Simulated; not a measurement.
**TlO2: a trial structure relaxed**

Where does TlO2 go from the start given, rutile type (P4_2/mnm, No. 136)?

Program: an electronic-structure code. Level of theory: DFT r2SCAN, scalar-relativistic, plane waves, PAW. These are calculated values, not measurements.

## Step 1: Starting point

It takes space group P4_2/mnm (No. 136, tetragonal). Conventional cell: a = 5.264 Å, b = 5.264 Å, c = 3.390 Å, α = 90.00°, β = 90.00°, γ = 90.00°. Tl (site symmetry mmm) is surrounded by 6 O at 2.23 to 2.28 Å. O (site symmetry m2m) has 3 Tl at 2.23 to 2.28 Å as nearest neighbours.

As a file:

```
Tl O
1.0
     5.26368    0.00000    0.00000
     0.00000    5.26368    0.00000
     0.00000    0.00000    3.39034
Tl O
2 4
Direct
  0.00000 0.00000 0.00000
  0.50000 0.50000 0.50000
  0.30600 0.30600 0.00000
  0.19400 0.80600 0.50000
  0.69400 0.69400 0.00000
  0.80600 0.19400 0.50000
```

## Step 2: A first look at the start

input.yaml reads:

```yaml
crystal:
  lattice:
    - [5.2636826624, 0.0, 0.0]
    - [0.0, 5.2636826624, 0.0]
    - [0.0, 0.0, 3.3903432734]
  atoms:
    - { symbol: Tl, position: [0.0, 0.0, 0.0] }
    - { symbol: Tl, position: [0.5, 0.5, 0.5] }
    - { symbol: O, position: [0.306, 0.306, 0.0] }
    - { symbol: O, position: [0.194, 0.806, 0.5] }
    - { symbol: O, position: [0.694, 0.694, 0.0] }
    - { symbol: O, position: [0.806, 0.194, 0.5] }
basis:
  ecutwfc: 500
kpoints:
  mp_grid: { grid: [4, 4, 6] }
hamiltonian:
  xc: r2scan
scf:
  occupations: { method: gaussian, width: 0.1 }
  lower_state_search: "off"
output:
  forces: true
  stress: true
  eigenvalues: true
```

Command:

```sh
dft run input.yaml --threads 1 --pin off --max-ram 2560MiB --backend cpu --events-out ev --progress --plain --runs-dir out
```

The log of the run, shortened:

```text
Warning: RAYON_NUM_THREADS=1 ignored (pool sized by the plan → 1); use --threads N
[...]
Pseudopotentials: kind: paw
Pseudopotential: Tl, paw, valence charge 13, recommended cutoff 500 eV (meta_gga), Tl.paw
Pseudopotential: O, paw, valence charge 6, recommended cutoff 500 eV (meta_gga), O.paw
Functional definition: r2SCAN
[...]
Crystal: 6 atoms, lattice volume = 93.934 Å³
Basis set: ecut = 500 eV, 2417 PW (Γ), exchange–correlation on 160×160×100 points (64 copies of the dense FFT grid, shifted against one another)
Bands: 31, of which v1, the nominal top of the filled ones, is band 25 counted from 1 (24 counted from 0)
Symmetry: 16 space group operations
[...]
SCF converged after 8 iterations
Free energy (F): -25181.824532 eV
[...]
E sigma→0 (E₀):  -25181.801215 eV
Entropy (-TS):   -0.046633 eV (-7.772 meV/atom)
Fermi energy:    5.032988 eV
[...]
--- Forces (eV/Å), atoms counted from 1 ---
  atom   1  Tl     0.00000000    -0.00000000     0.00000000
  atom   2  Tl     0.00000000    -0.00000000     0.00000000
  atom   3  O      0.39000088     0.39000088     0.00000000
  atom   4  O     -0.39000088     0.39000088     0.00000000
  atom   5  O     -0.39000088    -0.39000088     0.00000000
  atom   6  O      0.39000088    -0.39000088     0.00000000
[...]
--- Stress (GPa, compression-positive) ---
       -7.682497       0.000000       0.000000
        0.000000      -7.682497       0.000000
        0.000000       0.000000      -6.759577
  P = ⅓ Tr σ = -7.3749 GPa (-73.749 kbar)
--- Band table (eV; the first three rows and the last of 24) ---
[...]
```

Wall time 15 s (1 thread of Arm Neoverse V2, shared host); peak memory 0.53 GiB.

Read-out: pressure -7.4 GPa, largest force 0.55 eV/Å, gap on this mesh none (metal). With stress or forces this large, a rough relaxation on a coarse mesh goes ahead of the careful one.

## Step 3: A loose first relaxation

Edit input.yaml of step 2 so:

```diff
@@ -25 +25,6 @@
   eigenvalues: true
+relax:
+  adjacent_minimum: "off"
+  f_tol: 0.04
+  max_steps: 70
+  cell: { stress_tol: 0.4 }
```

Command:

```sh
dft run input.yaml --threads 1 --pin off --max-ram 2560MiB --backend cpu --events-out ev --progress --plain --runs-dir out
```

The log of the run:

```text
Warning: RAYON_NUM_THREADS=1 ignored (pool sized by the plan → 1); use --threads N
Engine: dft, aarch64-unknown-linux-gnu
[... 4 set-up lines as earlier in the session ...]
  parameter k0 = 0.174
  parameter k1 = 0.065
  parameter a1 = 4.9479
  exchange = r2scan_x(k0 = k0, k1 = k1, a1 = a1)
  correlation = r2scan_c
Crystal: 6 atoms, lattice volume = 93.934 Å³
Basis set: ecut = 500 eV, 2417 PW (Γ), exchange–correlation on 160×160×100 points (64 copies of the dense FFT grid, shifted against one another)
Bands: 31, of which v1, the nominal top of the filled ones, is band 25 counted from 1 (24 counted from 0)
[... 1 set-up line as earlier in the session ...]
Space group: P42/mnm (ITA 136), of the structure as read, at distance tolerance 4.5e-5 Å
k-points: 24 of 96
Non-local potential: Tl, projectors of the file, l = 0: 2, l = 1: 2, l = 2: 2, l = 3: 1
Non-local potential: O, projectors of the file, l = 0: 2, l = 1: 2, l = 2: 1
PAW form: soft (Blöchl's): semilocal exchange-correlation on the pseudo side does not see the compensation charge
PAW frozen core: Tl, regenerated for the run's functional (the file was generated under x = pbe(κ = 0.804, μ = 0.2195149727645171), c = pbe(β = 0.06672455060314922))
PAW frozen core: O, regenerated for the run's functional (the file was generated under x = pbe(κ = 0.804, μ = 0.2195149727645171), c = pbe(β = 0.06672455060314922))
PAW one-centre angular grid: Tl, 590 points (default); XC on 160 Gauss nodes
PAW one-centre angular grid: O, 302 points (default); XC on 160 Gauss nodes
Initial density: superposition of atomic densities (neutral atoms: chi_scale 0, normalization atom), corrected by the library's trained network
Initial wavefunctions: pseudopotential atomic-orbital guess
Functional: x = r2scan, c = r2scan; τ floored in thin density (d = 2e-4 eV/Å³)
SCF iter   1: F=-25181.811280 eV  HF=-25181.791872 eV  |F-HF|=1.94e-2  |Δ(HF+E_count)|=         —  Δρ=1.76e-2  dr2=1.02e-1  dr2_τ=1.69e-1  ethr=1.77e-3  ⟨swp⟩=5.5  Hψ=3170  notcnv=0  defer=4
preconditioner: auto → LDOS  [metal: Δε(μ)=0.027 eV  Ē_g=13.941 eV  σ=0.100 eV  W_gap=0.15  n_scr=22 (ndim 8)  ℏωp=27.1 eV  f_vac=0.083  D(μ)=8.45/eV (n_scr^D=104)  β→1.0]
SCF iter   2: F=-25181.822844 eV  HF=-25181.824526 eV  |F-HF|=1.68e-3  |Δ(HF+E_count)|=   3.27e-2  Δρ=4.38e-3  dr2=6.23e-3  dr2_τ=1.22e-3  ethr=2.03e-4  ⟨swp⟩=2.0  Hψ=1750  notcnv=0  defer=24
SCF iter   3: F=-25181.824414 eV  HF=-25181.824567 eV  |F-HF|=1.52e-4  |Δ(HF+E_count)|=   4.07e-5  Δρ=7.94e-4  dr2=3.93e-4  dr2_τ=2.76e-5  ethr=1.25e-5  ⟨swp⟩=2.1  Hψ=1394  notcnv=0  defer=24
SCF iter   4: F=-25181.824466 eV  HF=-25181.824558 eV  |F-HF|=9.12e-5  |Δ(HF+E_count)|=   8.87e-6  Δρ=3.50e-4  dr2=1.19e-4  dr2_τ=4.23e-6  ethr=7.86e-7  ⟨swp⟩=2.6  Hψ=1382  notcnv=0  defer=24
SCF iter   5: F=-25181.824518 eV  HF=-25181.824541 eV  |F-HF|=2.36e-5  |Δ(HF+E_count)|=   1.63e-5  Δρ=1.69e-4  dr2=2.96e-5  dr2_τ=7.34e-7  ethr=2.39e-7  ⟨swp⟩=2.0  Hψ=1237  notcnv=0  defer=24
SCF iter   6: F=-25181.824531 eV  HF=-25181.824532 eV  |F-HF|=1.26e-6  |Δ(HF+E_count)|=   9.51e-6  Δρ=5.42e-5  dr2=2.29e-6  dr2_τ=8.69e-8  ethr=5.93e-8  ⟨swp⟩=2.7  Hψ=1237  notcnv=0  defer=24
SCF iter   7: F=-25181.824532 eV  HF=-25181.824532 eV  |F-HF|=9.52e-8  |Δ(HF+E_count)|=   5.25e-8  Δρ=1.28e-5  dr2=1.34e-7  dr2_τ=8.78e-9  ethr=4.59e-9  ⟨swp⟩=2.0  Hψ=965  notcnv=0  defer=24
SCF iter   8: F=-25181.824532 eV  HF=-25181.824532 eV  |F-HF|=7.17e-10  |Δ(HF+E_count)|=   2.43e-8  Δρ=1.75e-6  dr2=1.79e-9  dr2_τ=2.19e-10  ethr=2.00e-10  ⟨swp⟩=9.0  Hψ=3065  notcnv=0
SCF 1 converged in 8 iterations: F = -25181.824532 eV  dr2 = 1.79e-9
relax step   1: F+E_penalty+E_count = -25181.82453183 eV  Δ(F+E_penalty+E_count) = +0.000e0 eV  max|allowed force component| = 3.900e-1 eV/Å  Δτ_max = 0.0000 Å  P = -7.375 GPa  Ω = 93.934 Å³  (8 SCF iters, dr2 threshold 1.00e-7 eV, accepted)
Crystal: 6 atoms, lattice volume = 86.821 Å³
Basis set: ecut = 500 eV, 2177 PW (Γ), exchange–correlation on 160×160×100 points (64 copies of the dense FFT grid, shifted against one another)
Initial density: handed on by an earlier stage of this run
Initial wavefunctions: those handed on with the density
iter 1 solved again at ethr=9.06e-5 eV; its pass at ethr=3.10e-3 eV (dr2=4.53e-2 eV) is discarded
SCF iter   1: F=-25182.040065 eV  HF=-25181.981430 eV  |F-HF|=5.86e-2  |Δ(HF+E_count)|=         —  Δρ=1.37e-2  dr2=4.49e-2  dr2_τ=8.25e-1  ethr=9.06e-5  ⟨swp⟩=1.6  Hψ=4501  notcnv=0
preconditioner: auto → LDOS  [metal: Δε(μ)=0.058 eV  Ē_g=14.394 eV  σ=0.100 eV  W_gap=0.32  n_scr=18 (ndim 8)  ℏωp=28.2 eV  f_vac=0.053  D(μ)=7.46/eV (n_scr^D=80)  β→1.0]
SCF iter   2: F=-25182.066310 eV  HF=-25182.067161 eV  |F-HF|=8.51e-4  |Δ(HF+E_count)|=   8.57e-2  Δρ=3.58e-3  dr2=5.51e-3  dr2_τ=4.06e-4  ethr=8.99e-5  ⟨swp⟩=2.5  Hψ=1602  notcnv=0
SCF iter   3: F=-25182.067301 eV  HF=-25182.067780 eV  |F-HF|=4.80e-4  |Δ(HF+E_count)|=   6.20e-4  Δρ=1.08e-3  dr2=9.04e-4  dr2_τ=3.62e-5  ethr=1.10e-5  ⟨swp⟩=2.8  Hψ=1443  notcnv=0
SCF iter   4: F=-25182.067645 eV  HF=-25182.067805 eV  |F-HF|=1.60e-4  |Δ(HF+E_count)|=   2.45e-5  Δρ=5.51e-4  dr2=2.28e-4  dr2_τ=1.10e-5  ethr=1.81e-6  ⟨swp⟩=2.0  Hψ=1084  notcnv=0
SCF iter   5: F=-25182.067696 eV  HF=-25182.067778 eV  |F-HF|=8.19e-5  |Δ(HF+E_count)|=   2.71e-5  Δρ=3.28e-4  dr2=1.00e-4  dr2_τ=2.07e-6  ethr=4.56e-7  ⟨swp⟩=2.0  Hψ=1194  notcnv=0
SCF iter   6: F=-25182.067747 eV  HF=-25182.067750 eV  |F-HF|=2.83e-6  |Δ(HF+E_count)|=   2.80e-5  Δρ=7.65e-5  dr2=5.41e-6  dr2_τ=2.47e-7  ethr=2.01e-7  ⟨swp⟩=3.0  Hψ=1362  notcnv=0
SCF iter   7: F=-25182.067750 eV  HF=-25182.067750 eV  |F-HF|=6.98e-8  |Δ(HF+E_count)|=   1.20e-7  Δρ=2.13e-5  dr2=2.30e-7  dr2_τ=2.03e-8  ethr=1.20e-9  ⟨swp⟩=3.3  Hψ=3272  notcnv=0
SCF 2 converged in 7 iterations: F = -25182.067750 eV  dr2 = 2.30e-7
relax step   2: F+E_penalty+E_count = -25182.06774969 eV  Δ(F+E_penalty+E_count) = -2.432e-1 eV  max|allowed force component| = 1.037e-1 eV/Å  Δτ_max = 0.0622 Å  P = -0.307 GPa  Ω = 86.821 Å³  energy of the carried Pulay correction = +2.579e-3 eV  (7 SCF iters, dr2 threshold 6.00e-7 eV, accepted)
Crystal: 6 atoms, lattice volume = 86.484 Å³
iter 1 solved again at ethr=3.02e-6 eV; its pass at ethr=3.10e-3 eV (dr2=1.51e-3 eV) is discarded
SCF iter   1: F=-25182.072649 eV  HF=-25182.067103 eV  |F-HF|=5.55e-3  |Δ(HF+E_count)|=         —  Δρ=3.03e-3  dr2=1.50e-3  dr2_τ=3.75e-2  ethr=3.02e-6  ⟨swp⟩=1.8  Hψ=4127  notcnv=0
preconditioner: auto → LDOS  [metal: Δε(μ)=0.050 eV  Ē_g=14.415 eV  σ=0.100 eV  W_gap=0.27  n_scr=18 (ndim 8)  ℏωp=28.2 eV  f_vac=0.064  D(μ)=7.48/eV (n_scr^D=88)  β→1.0]
SCF iter   2: F=-25182.073134 eV  HF=-25182.073178 eV  |F-HF|=4.40e-5  |Δ(HF+E_count)|=   6.08e-3  Δρ=6.12e-4  dr2=1.34e-4  dr2_τ=1.04e-5  ethr=2.99e-6  ⟨swp⟩=2.0  Hψ=1518  notcnv=0
SCF iter   3: F=-25182.073157 eV  HF=-25182.073161 eV  |F-HF|=4.26e-6  |Δ(HF+E_count)|=   1.71e-5  Δρ=1.34e-4  dr2=1.01e-5  dr2_τ=1.16e-6  ethr=2.69e-7  ⟨swp⟩=2.0  Hψ=1090  notcnv=0
SCF iter   4: F=-25182.073160 eV  HF=-25182.073161 eV  |F-HF|=1.11e-6  |Δ(HF+E_count)|=   4.10e-8  Δρ=4.62e-5  dr2=1.72e-6  dr2_τ=6.80e-8  ethr=2.03e-8  ⟨swp⟩=2.0  Hψ=971  notcnv=0
SCF iter   5: F=-25182.073161 eV  HF=-25182.073161 eV  |F-HF|=5.13e-7  |Δ(HF+E_count)|=   5.14e-8  Δρ=2.73e-5  dr2=6.44e-7  dr2_τ=1.62e-8  ethr=1.20e-9  ⟨swp⟩=5.1  Hψ=2905  notcnv=0
SCF iter   6: F=-25182.073161 eV  HF=-25182.073161 eV  |F-HF|=5.85e-8  |Δ(HF+E_count)|=   1.56e-7  Δρ=9.59e-6  dr2=8.17e-8  dr2_τ=2.14e-9  ethr=1.20e-9  ⟨swp⟩=4.6  Hψ=2594  notcnv=0
SCF 3 converged in 6 iterations: F = -25182.073161 eV  dr2 = 8.17e-8
relax step   3: F+E_penalty+E_count = -25182.07316098 eV  Δ(F+E_penalty+E_count) = -5.411e-3 eV  max|allowed force component| = 2.267e-2 eV/Å  Δτ_max = 0.0161 Å  P = +0.193 GPa  Ω = 86.484 Å³  energy of the carried Pulay correction = +2.707e-3 eV  (6 SCF iters, dr2 threshold 6.00e-7 eV, accepted)
Crystal: 6 atoms, lattice volume = 86.516 Å³
iter 1 solved again at ethr=2.72e-7 eV; its pass at ethr=3.10e-3 eV (dr2=1.36e-4 eV) is discarded
SCF iter   1: F=-25182.073781 eV  HF=-25182.073631 eV  |F-HF|=1.50e-4  |Δ(HF+E_count)|=         —  Δρ=6.62e-4  dr2=1.11e-4  dr2_τ=3.44e-4  ethr=2.72e-7  ⟨swp⟩=2.1  Hψ=3614  notcnv=0
preconditioner: auto → LDOS  [metal: Δε(μ)=0.054 eV  Ē_g=14.398 eV  σ=0.100 eV  W_gap=0.29  n_scr=18 (ndim 8)  ℏωp=28.2 eV  f_vac=0.063  D(μ)=7.57/eV (n_scr^D=88)  β→1.0]
SCF iter   2: F=-25182.073809 eV  HF=-25182.073812 eV  |F-HF|=2.87e-6  |Δ(HF+E_count)|=   1.81e-4  Δρ=1.82e-4  dr2=1.12e-5  dr2_τ=1.09e-6  ethr=2.22e-7  ⟨swp⟩=2.0  Hψ=1347  notcnv=0
SCF iter   3: F=-25182.073810 eV  HF=-25182.073812 eV  |F-HF|=1.55e-6  |Δ(HF+E_count)|=   7.99e-8  Δρ=5.23e-5  dr2=2.27e-6  dr2_τ=5.74e-8  ethr=2.24e-8  ⟨swp⟩=2.1  Hψ=1350  notcnv=0
SCF iter   4: F=-25182.073811 eV  HF=-25182.073812 eV  |F-HF|=5.02e-7  |Δ(HF+E_count)|=   1.70e-7  Δρ=2.65e-5  dr2=6.41e-7  dr2_τ=1.70e-8  ethr=1.20e-9  ⟨swp⟩=5.3  Hψ=3102  notcnv=0
SCF iter   5: F=-25182.073811 eV  HF=-25182.073811 eV  |F-HF|=1.19e-7  |Δ(HF+E_count)|=   1.41e-7  Δρ=1.28e-5  dr2=1.52e-7  dr2_τ=5.37e-9  ethr=1.20e-9  ⟨swp⟩=4.0  Hψ=2236  notcnv=0
SCF 4 converged in 5 iterations: F = -25182.073811 eV  dr2 = 1.52e-7
relax step   4: F+E_penalty+E_count = -25182.07381128 eV  Δ(F+E_penalty+E_count) = -6.503e-4 eV  max|allowed force component| = 2.089e-2 eV/Å  Δτ_max = 0.0009 Å  P = +0.019 GPa  Ω = 86.516 Å³  energy of the carried Pulay correction = +2.694e-3 eV  (5 SCF iters, dr2 threshold 6.00e-7 eV, accepted)
Initial wavefunctions: pseudopotential atomic-orbital guess (no wavefunctions were taken with the density)
iter 1 solved again at ethr=5.51e-8 eV; its pass at ethr=3.10e-3 eV (dr2=2.75e-5 eV) is discarded
SCF iter   1: F=-25182.070579 eV  HF=-25182.070561 eV  |F-HF|=1.78e-5  |Δ(HF+E_count)|=         —  Δρ=2.69e-4  dr2=5.93e-6  dr2_τ=2.92e-5  ethr=5.51e-8  ⟨swp⟩=3.0  Hψ=5431  notcnv=0
preconditioner: auto → LDOS  [metal: Δε(μ)=0.053 eV  Ē_g=14.399 eV  σ=0.100 eV  W_gap=0.28  n_scr=18 (ndim 8)  ℏωp=28.2 eV  f_vac=0.063  D(μ)=7.55/eV (n_scr^D=88)  β→1.0]
SCF iter   2: F=-25182.070579 eV  HF=-25182.070579 eV  |F-HF|=5.31e-7  |Δ(HF+E_count)|=   1.82e-5  Δρ=4.24e-5  dr2=7.68e-7  dr2_τ=5.06e-8  ethr=1.19e-8  ⟨swp⟩=2.0  Hψ=1443  notcnv=0
SCF iter   3: F=-25182.070580 eV  HF=-25182.070580 eV  |F-HF|=9.00e-8  |Δ(HF+E_count)|=   1.02e-6  Δρ=1.27e-5  dr2=1.23e-7  dr2_τ=8.95e-9  ethr=1.54e-9  ⟨swp⟩=2.1  Hψ=1011  notcnv=0
SCF iter   4: F=-25182.070580 eV  HF=-25182.070580 eV  |F-HF|=5.61e-8  |Δ(HF+E_count)|=   1.45e-8  Δρ=8.43e-6  dr2=6.71e-8  dr2_τ=1.53e-9  ethr=2.45e-10  ⟨swp⟩=2.0  Hψ=1024  notcnv=0
SCF iter   5: F=-25182.070580 eV  HF=-25182.070580 eV  |F-HF|=1.16e-8  |Δ(HF+E_count)|=   1.44e-8  Δρ=4.83e-6  dr2=1.54e-8  dr2_τ=4.61e-10  ethr=1.34e-10  ⟨swp⟩=2.4  Hψ=995  notcnv=0
SCF iter   6: F=-25182.070580 eV  HF=-25182.070580 eV  |F-HF|=3.82e-10  |Δ(HF+E_count)|=   4.41e-9  Δρ=8.30e-7  dr2=5.09e-10  dr2_τ=1.23e-11  ethr=7.68e-12  ⟨swp⟩=4.1  Hψ=2560  notcnv=0
SCF 5 converged in 6 iterations: F = -25182.070580 eV  dr2 = 5.09e-10
relax step   5: F+E_penalty+E_count = -25182.07058044 eV  Δ(F+E_penalty+E_count) = +3.231e-3 eV  max|allowed force component| = 2.061e-2 eV/Å  Δτ_max = 0.0000 Å  P = +0.042 GPa  Ω = 86.516 Å³  stress off target by 3.61e-1 GPa  SCF on the basis re-selected at this cell (its energy is not comparable with the rows above)  (6 SCF iters)
basis re-selected at this cell: Δ(F+E_penalty+E_count) = +3.231e-3 eV, ΔP = +0.023 GPa vs the last step (what re-selecting the basis moved, of the pressure what is left beyond the Pulay correction that the steps carried, after the strain that the cell walked since its last selection, with what the two solves' SCF thresholds leave and, on support functions, any second-order correction that the steps lacked; it is no measure of the basis error at this ecutwfc). This SCF's stress stands 3.61e-1 GPa from its target on what of the cell is left free (relax.cell.stress_tol is 4.00e-1 GPa) and its largest allowed force component is 2.06e-2 eV/Å (relax.f_tol is 4.00e-2 eV/Å): within both
SCF converged after 6 iterations
Free energy (F): -25182.070580 eV
Harris-Foulkes:  -25182.070580 eV  (|F-HF|=3.82e-10)
Internal energy: -25182.032865 eV  (E = F + TS)
E sigma→0 (E₀):  -25182.051723 eV
Entropy (-TS):   -0.037715 eV (-6.286 meV/atom)
Fermi energy:    6.282391 eV
--- Per-component energies (eV) ---
  E_band       = -73.507856
  E_kinetic    = 1380.112111
  E_local      = -3254.323671  (includes V_loc(G=0)·N_el)
  E_nonlocal   = 828.902661
  E_hartree    = 1189.435023
  E_xc         = -715.927524
  E_vxc        = -716.601671  (∫ρ·V_xc dr)
  E_paw        = -21045.335358  (= ΣΔE_a)
  E_vpaw       = -740.495797  (= ΣTr[D̂ρ^β])
  E_aug_tail   = 0.003899  (compensation charges beyond the density's cutoff)
  E_vtau       = 50.025370  (kinetic-family band-sum trace: ∫τ·v_τ [+ j·A + Jᵃ·Aᵃ] dr)
  E_ewald      = -3566.851763
  E_core_change = 1.951758  (= ΣΔE_core)
  E_smearing   = -0.037715  (= −TS)
  E_closure    = 0.000000  (closes the sum)
  Σ components = -25182.070580   (vs F -25182.070580, Δ=0.00e0)
--- Forces (eV/Å), atoms counted from 1 ---
  atom   1  Tl     0.00000000     0.00000000     0.00000000
  atom   2  Tl    -0.00000000     0.00000000    -0.00000000
  atom   3  O     -0.02060837    -0.02060837     0.00000000
  atom   4  O      0.02060837    -0.02060837    -0.00000000
  atom   5  O      0.02060837     0.02060837    -0.00000000
  atom   6  O     -0.02060837     0.02060837     0.00000000
  max |Σ_I F_I| component: 6.94e-18 eV/Å
--- Stress (GPa, compression-positive) ---
       -0.117005       0.000000       0.000000
        0.000000      -0.117005      -0.000000
        0.000000      -0.000000       0.360887
  P = ⅓ Tr σ = 0.0423 GPa (0.423 kbar)
--- Band table (eV; the first three rows and the last of 24) ---
  k-point 0: bands = ["-12.4995", "-11.8129", "-11.1168", "-11.1168", "-4.6167", "-4.2474", "-4.2474", "-4.2144", "-3.7638", "-3.4844", "-3.3958", "-3.3870", "-3.3870", "-2.3505", "0.3867", "3.3363", "3.5608", "3.5608", "4.6412", "4.6666", "5.6644", "5.6644", "6.0549", "6.2246", "6.4496", "6.4496", "7.4678", "12.5922", "14.2362", "14.2362", "17.5590"]
  k-point 1: bands = ["-12.3382", "-11.7262", "-11.2211", "-11.2211", "-4.4959", "-4.0624", "-3.9748", "-3.9748", "-3.7169", "-3.4951", "-3.4390", "-3.4390", "-3.3979", "-2.5473", "0.0914", "3.3964", "3.5414", "3.7692", "3.7692", "4.7220", "5.4166", "5.4166", "5.8081", "6.0499", "6.0499", "6.0652", "8.7868", "12.7212", "15.0660", "15.0660", "16.8018"]
  k-point 2: bands = ["-11.9583", "-11.5822", "-11.4153", "-11.4153", "-4.2174", "-3.7915", "-3.7046", "-3.7046", "-3.6042", "-3.4710", "-3.4198", "-3.2090", "-3.2090", "-3.0452", "-0.1163", "1.7072", "3.8350", "3.8350", "3.8828", "4.8616", "4.8616", "4.9048", "5.0610", "5.6733", "5.8065", "5.8065", "10.7342", "12.7050", "16.2010", "16.6756", "16.6756"]
  k-point 23: bands = ["-11.5797", "-11.5797", "-11.5476", "-11.5476", "-3.7927", "-3.7927", "-3.7693", "-3.7693", "-3.4554", "-3.4554", "-3.3658", "-3.3658", "-2.8786", "-2.8786", "-0.0424", "-0.0424", "2.9980", "2.9980", "5.1394", "5.1394", "5.1520", "5.1520", "5.6164", "5.6164", "5.6990", "5.6990", "11.4691", "11.4691", "16.0647", "16.0647", "17.6340"]
--- Relaxed structure (4 steps of the walk, 4 accepted, 1 SCFs on fresh bases) ---
  F+E_penalty+E_count = -25182.07058044 eV   max|allowed force component| = 2.061e-2 eV/Å   (the final SCF, on the basis selected at the relaxed cell)
  cell:  # Å, volume = 86.5165 Å³
    - [5.028073231259723, -1.115045266828991e-34, 0.0]
    - [-3.568144853852771e-33, 5.028073231259723, 0.0]
    - [0.0, 0.0, 3.4221235588818555]
  atoms:
    - { symbol: Tl, position: [-7.209225645014582e-19, -4.977798659652909e-19, 0.0] }
    - { symbol: Tl, position: [0.49999999999999994, 0.49999999999999994, 0.5] }
    - { symbol: O, position: [0.31207595545081585, 0.31207595545081585, 0.0] }
    - { symbol: O, position: [0.18792404454918407, 0.8120759554508159, 0.5] }
    - { symbol: O, position: [0.687924044549184, 0.687924044549184, 0.0] }
    - { symbol: O, position: [0.8120759554508159, 0.18792404454918407, 0.5] }
```

Run time: 64 s. Hardware: 1 thread of Arm Neoverse V2, shared host; peak memory 0.54 GiB.

The steps of the relaxation:

| step | E - E(step 1) (eV/cell) | largest force component (eV/Å) | pressure (GPa) | volume (Å³) |
| --- | --- | --- | --- | --- |
| 1 | 0.0000 | 0.3900 | -7.37 | 93.93 |
| 2 | -0.2432 | 0.1037 | -0.31 | 86.82 |
| 3 | -0.2486 | 0.0227 | 0.19 | 86.48 |
| 4 | -0.2493 | 0.0209 | 0.02 | 86.52 |
| 5 | -0.2460 | 0.0206 | 0.04 | 86.52 |

Step 1 is the start. Step 5 repeats the geometry before it on a plane-wave basis chosen anew for that cell, so its energy need not be comparable with the rows above.

|  | before | after | change |
| --- | --- | --- | --- |
| a (Å) | 5.264 | 5.028 | -4.5 % |
| b (Å) | 5.264 | 5.028 | -4.5 % |
| c (Å) | 3.390 | 3.422 | +0.9 % |
| volume (Å³/atom) | 15.66 | 14.42 | -7.9 % |
| shortest distance (Å) | 2.227 | 2.171 | -2.5 % |
| space group (0.01 Å) | P4_2/mnm | P4_2/mnm | same |

Forces and stress were held to the start's 16 operations: a distortion of lower symmetry was not tested.

(Part 1 of 3 ends here.)
